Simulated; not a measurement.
# A bilayer of two TaSeS sheets of the 1H type, the upper one turned upside down (mirrored in its plane): two sheets slid over each other

Method: DFT PBE+D3(BJ), scalar-relativistic, plane waves, PAW.

**1. The structure to begin with**

It takes space group P3m1 (No. 156, trigonal). The conventional cell has a = 3.375 Å, b = 3.375 Å, c = 32.000 Å, α = 90.00°, β = 90.00°, γ = 120.00°. Ta (site symmetry 3m) has 3 S at 2.47 Å and 3 Se at 2.60 Å as nearest neighbours. Around S (site symmetry 3m) lie 3 Ta at 2.47 Å. Se (site symmetry 3m) is surrounded by 3 Ta at 2.60 Å.

Structure file:

```
Ta S Se
1.0
     3.37485    0.00000    0.00000
    -1.68742    2.92270    0.00000
     0.00000    0.00000   32.00000
Ta S Se
1 1 1
Direct
  0.00000 0.00000 0.50224
  0.33333 0.66667 0.54952
  0.33333 0.66667 0.44824
```

This sheet was relaxed beforehand with the same method; its gap on the mesh is none (metal).

**4. The grid**

Atoms count from 1 in the order of the input.

The upper layer of a bilayer is slid over the lower one; relaxed at each slide: the heights of all atoms; the origin of the map has S5 above S2.

The axes are (1) slide of the upper layer along the first cell vector, from S5 above S2: 6 values from 0.000 to 0.833, periodic; (2) slide of the upper layer along the second cell vector, from S5 above S2: 6 values from 0.000 to 0.833, periodic.

Relaxed at each point: the heights of all atoms. Points are written as (first, second).

The two vectors of the plane (Å): (3.375, 0.000, 0.000); (-1.687, 2.923, 0.000).

(The set-up runs are not shown.)

**5. Grid point (0/6, 0/6) of the map's two axes**

File input.yaml:

```yaml
crystal:
  lattice:
    - [3.3748481083, 0.0, 0.0]
    - [-1.6874240542, 2.9227041957, 0.0]
    - [0.0, 0.0, 23.9821473547]
  atoms:
    - { symbol: Ta, position: [0.0, 0.0, 0.2597036476] }
    - { symbol: S, position: [0.3333333333, 0.6666666667, 0.3227848434] }
    - { symbol: Se, position: [0.3333333333, 0.6666666667, 0.1876395776] }
    - { symbol: Ta, position: [0.0, 0.0, 0.5335175378] }
    - { symbol: S, position: [0.3333333333, 0.6666666667, 0.4704363421] }
    - { symbol: Se, position: [0.3333333333, 0.6666666667, 0.6055816078] }
basis:
  ecutwfc: 420
kpoints:
  mp_grid: { grid: [12, 12, 1] }
hamiltonian:
  xc: pbe
  dispersion: d3bj
scf:
  occupations: { method: gaussian, width: 0.1 }
output:
  forces: true
  eigenvalues: true
relax:
  adjacent_minimum: "off"
  f_tol: 0.003
  max_steps: 20
  constraints: [{ site: 2 }, { sites: [0, 1, 3, 4, 5], fix: xy }]
efield:
  axis: 3
  dipole_correction: true
  ramp_width: 0.04
```

Started as:

```console
$ dft run input.yaml --threads 1 --pin off --max-ram 3072MiB --backend cpu --events-out ev --progress --plain --runs-dir out
```

What time and memory should one allow on 1 thread of Intel Xeon, shared host?

About 96 s, with a peak of 0.54 GiB.
